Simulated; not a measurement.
# Hf3ZrTe8: properties of a relaxed candidate

Aim: for this structure of Hf3ZrTe8, compute bands, density of states and charges.

Program: an electronic-structure code. Level of theory: DFT PBE, scalar-relativistic, plane waves, PAW. These are calculated values, not measurements.

### Step 1. The starting structure

Symmetry: P-3m1, No. 164, trigonal system. The conventional cell has a = 7.949 Å, b = 7.949 Å, c = 7.169 Å, α = 90.00°, β = 90.00°, γ = 120.00°. Zr (site symmetry -3m) is surrounded by 6 Te at 2.92 Å. Around Hf (site symmetry 2/m) lie 6 Te at 2.90 Å. Te (site symmetry m) has 2 Hf at 2.90 Å and 1 Zr at 2.92 Å as nearest neighbours. Te (site symmetry 3m) is surrounded by 3 Hf at 2.90 Å.

Structure file:

```
Zr Hf Te
1.0
     7.94904    0.00000    0.00000
    -3.97452    6.88407    0.00000
     0.00000    0.00000    7.16906
Zr Hf Te
1 3 8
Direct
  0.00000 0.00000 0.00000
  0.00000 0.50000 0.00000
  0.50000 0.00000 0.00000
  0.50000 0.50000 0.00000
  0.33542 0.16771 0.75149
  0.33333 0.66667 0.75260
  0.83229 0.16771 0.75149
  0.83229 0.66458 0.75149
  0.16771 0.33542 0.24851
  0.16771 0.83229 0.24851
  0.66667 0.33333 0.24740
  0.66458 0.83229 0.24851
```

It is the end of an earlier relaxation with the same method, from a generated guess; it needn't be the stable form of this composition. At a tolerance of 0.05 Å it has space group P-3m1 (No. 164); it has 32.69 Å³/atom, an uncorrected energy of -0.84 eV/atom over the elements.

### Step 2. Bands, states and charges

The input, input.yaml:

```yaml
crystal:
  lattice:
    - [7.9490395466, 0.0, 0.0]
    - [-3.9745197733, 6.8840701831, 0.0]
    - [0.0, 0.0, 7.1690622555]
  atoms:
    - { symbol: Zr, position: [0.0, 0.0, 0.0] }
    - { symbol: Hf, position: [0.0, 0.5, 0.0] }
    - { symbol: Hf, position: [0.5, 0.0, 0.0] }
    - { symbol: Hf, position: [0.5, 0.5, 0.0] }
    - { symbol: Te, position: [0.3354203683, 0.1677101842, 0.7514944923] }
    - { symbol: Te, position: [0.3333333333, 0.6666666667, 0.7526033429] }
    - { symbol: Te, position: [0.8322898158, 0.1677101842, 0.7514944923] }
    - { symbol: Te, position: [0.8322898158, 0.6645796317, 0.7514944923] }
    - { symbol: Te, position: [0.1677101842, 0.3354203683, 0.2485055077] }
    - { symbol: Te, position: [0.1677101842, 0.8322898158, 0.2485055077] }
    - { symbol: Te, position: [0.6666666667, 0.3333333333, 0.2473966571] }
    - { symbol: Te, position: [0.6645796317, 0.8322898158, 0.2485055077] }
basis:
  ecutwfc: 420
kpoints:
  mp_grid: { grid: [6, 6, 6] }
  band_path:
    path:
      - [[0.0, 0.0, 0.0], [0.5, 0.0, 0.0], [0.33333333, 0.33333333, 0.0], [0.0, 0.0, 0.0], [0.0, 0.0, 0.5], [0.5, 0.0, 0.5], [0.33333333, 0.33333333, 0.5], [0.0, 0.0, 0.5]]
      - [[0.5, 0.0, 0.5], [0.5, 0.0, 0.0]]
      - [[0.33333333, 0.33333333, 0.5], [0.33333333, 0.33333333, 0.0]]
    npoints: 10
hamiltonian:
  xc: pbe
scf:
  occupations: { method: gaussian, width: 0.1 }
  n_extra_bands: 30
output:
  forces: true
  stress: true
  eigenvalues: true
  populations: true
  dos: { projected: true, de: 0.02, nscf_kmesh: { grid: [8, 8, 8] } }
  bader: false
  write_density: true
  write_potential: true
  elf: true
  volumetric_format: npy
```

Started as:

```sh
$ dft run input.yaml --threads 1 --pin off --max-ram 2560MiB --backend cpu --events-out ev --progress --plain --runs-dir out
```

What does the calculation give? Wanted: gap; states at the Fermi level.

As calculated:

| quantity | value |
| --- | --- |
| gap | none (metal) |
| states at the Fermi level | 1.75 per eV per cell |

**Reading.** There is no gap at this level. Of the projected weight within 0.25 eV of the Fermi level, the largest part is Hf 5d (40 %) and Te 5p (36 %). These runs have no spin-orbit coupling; with Hf, Te it would split and shift bands.

Wall time of the runs with 12 atoms in the input, where recorded: PBE single point, 7.3 min; PBE cell relaxation, 13 min. They ran on one thread of Intel Xeon at 2.7 GHz. Each time covers all that its run computed. The hosts were shared with other jobs. The program was a development build.
